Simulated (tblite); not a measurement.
# GFN1-xTB run of CH5ISi (SMILES C[SiH2]I)

What is the electronic atomisation energy of CH5ISi at GFN1-xTB? 

The calculation is run with tblite 0.8.0.

19 further runs of the same task are left out: 19 set aside as unsound or not needed.

**1. The molecule**

CH5ISi has 8 atoms, charge 0, and is taken as a singlet. As SMILES, `C[SiH2]I`. The shape was relaxed beforehand at GFN1-xTB.

Bond lengths: C1–Si2 1.906 Å, Si2–I3 2.433 Å, C1–H4 1.096 Å, C1–H5 1.097 Å, C1–H6 1.097 Å, Si2–H7 1.453 Å, Si2–H8 1.453 Å. Some angles: C1–Si2–I3 112.3°, C1–Si2–H7 108.1°, C1–Si2–H8 108.1°, I3–Si2–H7 110.4°, I3–Si2–H8 110.4°, Si2–C1–H4 113.1°, Si2–C1–H5 112.7°, Si2–C1–H6 112.7°, H7–Si2–H8 107.3°, H4–C1–H5 106.0°.

**2. The harmonic vibrations at GFN1-xTB**

File molecule.xyz:

```xyz
8

C     -0.684043     0.750351    -0.148557
Si     0.543371    -0.703419    -0.042395
I      1.729968    -0.755687     2.081496
H     -1.226509     0.787363    -1.100198
H     -0.195160     1.726648    -0.041749
H     -1.451205     0.715567     0.634912
H      1.482757    -0.583496    -1.144932
H     -0.199179    -1.937337    -0.238577
```

File script.py:

```python
import json
import numpy as np
from tblite.interface import Calculator
from tblite.interface import symbols_to_numbers
from ase.data import atomic_masses

symbols = list(map(str, np.loadtxt("molecule.xyz", skiprows=2, usecols=0, dtype=str, ndmin=1)))
numbers = np.array(symbols_to_numbers(symbols))
positions = np.loadtxt("molecule.xyz", skiprows=2, usecols=(1, 2, 3), ndmin=2) / 0.5291772

tb = Calculator("GFN1-xTB", numbers, positions, charge=0, uhf=0)
tb.set("verbosity", 0)
tb.set("accuracy", 0.01)
result = tb.singlepoint()
h = 0.005  # bohr
n = positions.size
H, D = np.zeros((n, n)), np.zeros((n, 3))
for a in range(n):
    g, d = [], []
    for sign in (1, -1):
        x = positions.ravel().copy()
        x[a] += sign * h
        tb.update(x.reshape(-1, 3))
        y = tb.singlepoint()
        g.append(y.get('gradient').ravel())
        d.append(y.get('dipole'))
    H[a], D[a] = (g[0] - g[1]) / (2 * h), (d[0] - d[1]) / (2 * h)
mass = np.repeat(atomic_masses[numbers], 3)
H = (H + H.T) / 2 / np.sqrt(np.outer(mass, mass))
# project out translations and rotations
com = positions - atomic_masses[numbers] @ positions / atomic_masses[numbers].sum()
T = [np.tile(v, len(numbers)) for v in np.eye(3)] + [np.cross(com, v).ravel() for v in np.eye(3)]
U, sv, _ = np.linalg.svd((np.array(T) * np.sqrt(mass)).T)
Q = U[:, (sv > 1e-3 * sv.max()).sum():]
w, V = np.linalg.eigh(Q.T @ H @ Q)
freq = np.sign(w) * np.sqrt(np.abs(w)) * 5140.487
inten = (((Q @ V).T / np.sqrt(mass)) @ D) ** 2
inten = inten.sum(axis=1) * 974.88
print(f"E = {result.get('energy'):.8f} Eh, max gradient {np.abs(result.get('gradient')).max():.2e} Eh/bohr")
print("mode   frequency/cm^-1   IR/(km/mol)")
for i, (v, s) in enumerate(zip(freq, inten), 1):
    print(f"{i:4d} {v:14.2f} {s:14.3f}")
zpe = freq[freq > 0].sum() / 2 / 219474.63
print(f"imaginary modes: {(freq < -10).sum()}, zero-point energy {zpe:.6f} Eh = {zpe * 2625.4996:.4f} kJ/mol")
out = {k: np.asarray(result.get(k)).tolist() for k in ("energy", "gradient", "charges", "dipole", "orbital-energies", "orbital-occupations")}
out.update(symbols=symbols, positions=(positions * 0.529177210903).tolist(), frequencies=freq.tolist(), intensities=inten.tolist(), zpe=zpe)
json.dump(out, open("results.json", "w"))
```

Launch:

```console
$ python script.py
```

What it wrote:

```text
E = -10.67774567 Eh, max gradient 1.92e-05 Eh/bohr
mode   frequency/cm^-1   IR/(km/mol)
   1         156.14          0.167
   2         158.31          2.496
   3         436.65         39.740
   4         465.46         21.599
   5         608.84        110.954
   6         648.97         76.423
   7         691.39        144.013
   8         763.94        136.548
   9         802.12        556.786
  10         884.87        320.346
  11        1334.84         54.298
  12        1442.72          4.373
  13        1444.31          2.445
  14        2187.79        353.900
  15        2196.28        157.534
  16        2955.91          3.218
  17        2981.92         17.738
  18        2992.17         16.997
imaginary modes: 0, zero-point energy 0.052746 Eh = 138.4835 kJ/mol
```

It took 0.39 s on 1 thread of Intel Xeon at 2.70GHz, shared host.

**3. The C atom: a single-point energy at GFN1-xTB**

File job.py:

```python
"""GFN1-xTB single point"""
import json
import numpy as np
from tblite.interface import Calculator

symbols = ["C"]
numbers = np.array([6])
positions = np.array([
    [0.000000, 0.000000, 0.000000],
]) / 0.52917721

calculator = Calculator("GFN1-xTB", numbers, positions, charge=0, uhf=2)
calculator.set("accuracy", 0.1)
calculator.add("spin-polarization", 1.0)
wfn = calculator.singlepoint()

print(f"E(total): {wfn.get('energy'):.8f} Eh")
eps = np.atleast_2d(wfn.get("orbital-energies")) * 27.211386
occ = np.atleast_2d(wfn.get("orbital-occupations"))
filled = occ.sum(axis=0) if eps.shape[0] == 1 else occ[0]
homo = np.nonzero(filled > 0.5)[0].max()
print("  MO   occupation   energy/eV")
for i in range(max(0, homo - 4), min(eps.shape[1], homo + 5)):
    print(f"{i + 1:4d} {filled[i]:10.4f} {eps[0, i]:12.4f}")
mu = wfn.get("dipole") * 2.541746
print(f"|mu|: {np.linalg.norm(mu):.4f} D, components " + " ".join(f"{c:.4f}" for c in mu))
q = wfn.get("charges")
print("Charges:", " ".join(f"{s}{i + 1}={c:+.4f}" for i, (s, c) in enumerate(zip(symbols, q))))
out = {k: np.asarray(wfn.get(k)).tolist() for k in ("energy", "gradient", "charges", "dipole", "orbital-energies", "orbital-occupations")}
out.update(symbols=symbols, positions=(positions * 0.529177210903).tolist())
json.dump(out, open("results.json", "w"))
```

Run the same way, it converges to -1.78467 Eh (log not shown).

**4. The H atom: a single-point energy at GFN1-xTB**

File geom.xyz:

```xyz
1

H      0.000000     0.000000     0.000000
```

File xtb_job.py:

```python
import json
import numpy as np
from tblite.interface import Calculator
from tblite.interface import symbols_to_numbers

symbols = list(map(str, np.loadtxt("geom.xyz", skiprows=2, usecols=0, dtype=str, ndmin=1)))
numbers = np.array(symbols_to_numbers(symbols))
positions = np.loadtxt("geom.xyz", skiprows=2, usecols=(1, 2, 3), ndmin=2) / 0.52917721

tb = Calculator("GFN1-xTB", numbers, positions, charge=0, uhf=1)
tb.set("accuracy", 0.1)
tb.add("spin-polarization", 1.0)
sp = tb.singlepoint()

print(f"E(total): {sp.get('energy'):.8f} Eh")
eps = np.atleast_2d(sp.get("orbital-energies")) * 27.211386
occ = np.atleast_2d(sp.get("orbital-occupations"))
filled = occ.sum(axis=0) if eps.shape[0] == 1 else occ[0]
homo = np.nonzero(filled > 0.5)[0].max()
print("  MO   occupation   energy/eV")
for i in range(max(0, homo - 4), min(eps.shape[1], homo + 5)):
    print(f"{i + 1:4d} {filled[i]:10.4f} {eps[0, i]:12.4f}")
mu = sp.get("dipole") * 2.541746
print(f"Dipole moment: {np.linalg.norm(mu):.4f} D, components " + " ".join(f"{c:.4f}" for c in mu))
q = sp.get("charges")
print("Charges:", " ".join(f"{s}{i + 1}={c:+.4f}" for i, (s, c) in enumerate(zip(symbols, q))))
out = {k: np.asarray(sp.get(k)).tolist() for k in ("energy", "gradient", "charges", "dipole", "orbital-energies", "orbital-occupations")}
out.update(symbols=symbols, positions=(positions * 0.529177210903).tolist())
json.dump(out, open("results.json", "w"))
```

Run the same way, it converges to -0.43724 Eh (log not shown).

**5. The I atom: a single-point energy at GFN1-xTB**

File xtb_job.py:

```python
import json
import numpy as np
from ase import Atoms
from tblite.ase import TBLite
from ase.units import Hartree
from ase.units import Debye

system = Atoms(
    symbols=["I"],
    positions=[
        [0.000000, 0.000000, 0.000000],
    ],
)
start = system.get_positions()

system.calc = TBLite(
    method="GFN1-xTB",
    multiplicity=2,
    accuracy=0.1,
    spin_polarization=1.0,
    verbosity=0,
)
print(f"Potential energy: {system.get_potential_energy() / Hartree:.6f} Eh")
print(f"Dipole: {np.linalg.norm(system.get_dipole_moment()) / Debye:.4f} D")
for a, q in zip(system, system.get_charges()):
    print(f"{a.symbol}{a.index + 1} {q:+.4f}")
json.dump(dict(energy=system.get_potential_energy(), forces=system.get_forces().tolist(), dipole=system.get_dipole_moment().tolist(), charges=system.get_charges().tolist(),
               symbols=system.get_chemical_symbols(), start=start.tolist(), final=system.positions.tolist()), open("results.json", "w"))
```

Run the same way, it converges to -3.89149 Eh (log not shown).

**6. The Si atom: a single-point energy at GFN1-xTB**

File molecule.xyz:

```xyz
1

Si     0.000000     0.000000     0.000000
```

File xtb_job.py:

```python
"""GFN1-xTB single point"""
import json
import numpy as np
from tblite.interface import Calculator
from tblite.interface import symbols_to_numbers

symbols = list(map(str, np.loadtxt("molecule.xyz", skiprows=2, usecols=0, dtype=str, ndmin=1)))
numbers = np.array(symbols_to_numbers(symbols))
positions = np.loadtxt("molecule.xyz", skiprows=2, usecols=(1, 2, 3), ndmin=2) / 0.5291772

xtb = Calculator("GFN1-xTB", numbers, positions, charge=0, uhf=2)
xtb.set("verbosity", 0)
xtb.set("accuracy", 0.1)
xtb.add("spin-polarization", 1.0)
wfn = xtb.singlepoint()

print(f"E(total): {wfn.get('energy') * 2625.4996:.8f} kJ/mol")
eps = np.atleast_2d(wfn.get("orbital-energies")) * 27.211386
occ = np.atleast_2d(wfn.get("orbital-occupations"))
filled = occ.sum(axis=0) if eps.shape[0] == 1 else occ[0]
homo = np.nonzero(filled > 0.5)[0].max()
print("  MO   occupation   energy/eV")
for i in range(max(0, homo - 4), min(eps.shape[1], homo + 5)):
    print(f"{i + 1:4d} {filled[i]:10.4f} {eps[0, i]:12.4f}")
mu = wfn.get("dipole") * 2.541746
print(f"dipole: {np.linalg.norm(mu):.4f} D, components " + " ".join(f"{c:.4f}" for c in mu))
q = wfn.get("charges")
print("Charges:", " ".join(f"{s}{i + 1}={c:+.4f}" for i, (s, c) in enumerate(zip(symbols, q))))
out = {k: np.asarray(wfn.get(k)).tolist() for k in ("energy", "gradient", "charges", "dipole", "orbital-energies", "orbital-occupations")}
out.update(symbols=symbols, positions=(positions * 0.529177210903).tolist())
json.dump(out, open("results.json", "w"))
```

Run the same way, it converges to -1.65220 Eh (log not shown).

**7. Summary of results**

At GFN1-xTB:

| quantity | value |
| --- | --- |
| molecule: total energy | -10.67775 Eh |
| molecule: dipole moment | 0.88 D |
| molecule: HOMO energy | -11.65 eV |
| molecule: LUMO energy | -5.37 eV |
| molecule: HOMO–LUMO gap | 6.28 eV |
| molecule: largest force on an atom | 0.001 eV/Å |
| molecule: lowest harmonic wavenumber | 156 cm⁻¹ |
| molecule: highest harmonic wavenumber | 2992 cm⁻¹ |
| molecule: zero-point energy | 138.5 kJ/mol |
| C atom: total energy | -1.78467 Eh |
| C atom: dipole moment | 0.00 D |
| C atom: HOMO energy (as the program lists it) | -11.29 eV |
| C atom: largest force on an atom | 0.000 eV/Å |
| H atom: total energy | -0.43724 Eh |
| H atom: dipole moment | 0.00 D |
| H atom: HOMO energy (as the program lists it) | -12.87 eV |
| H atom: largest force on an atom | 0.000 eV/Å |
| I atom: total energy | -3.89149 Eh |
| I atom: dipole moment | 0.00 D |
| I atom: largest force on an atom | 0.000 eV/Å |
| Si atom: total energy | -1.65220 Eh |
| Si atom: dipole moment | 0.00 D |
| Si atom: HOMO energy (as the program lists it) | -8.34 eV |
| Si atom: LUMO energy (as the program lists it) | -3.14 eV |
| Si atom: largest force on an atom | 0.000 eV/Å |
| electronic atomisation energy | 31.651 eV |

**Reading.** Taking the molecule apart into free atoms costs 31.65 eV (3054 kJ/mol), before zero-point energy and without spin-orbit coupling. Tight-binding and semi-empirical models aren't fitted to free atoms, so this value can be far from the true one. All 18 modes (molecule) are real, so the shape is a minimum at this level. Mulliken charges (molecule) run from -0.20 on C1 to +0.22 on Si2.
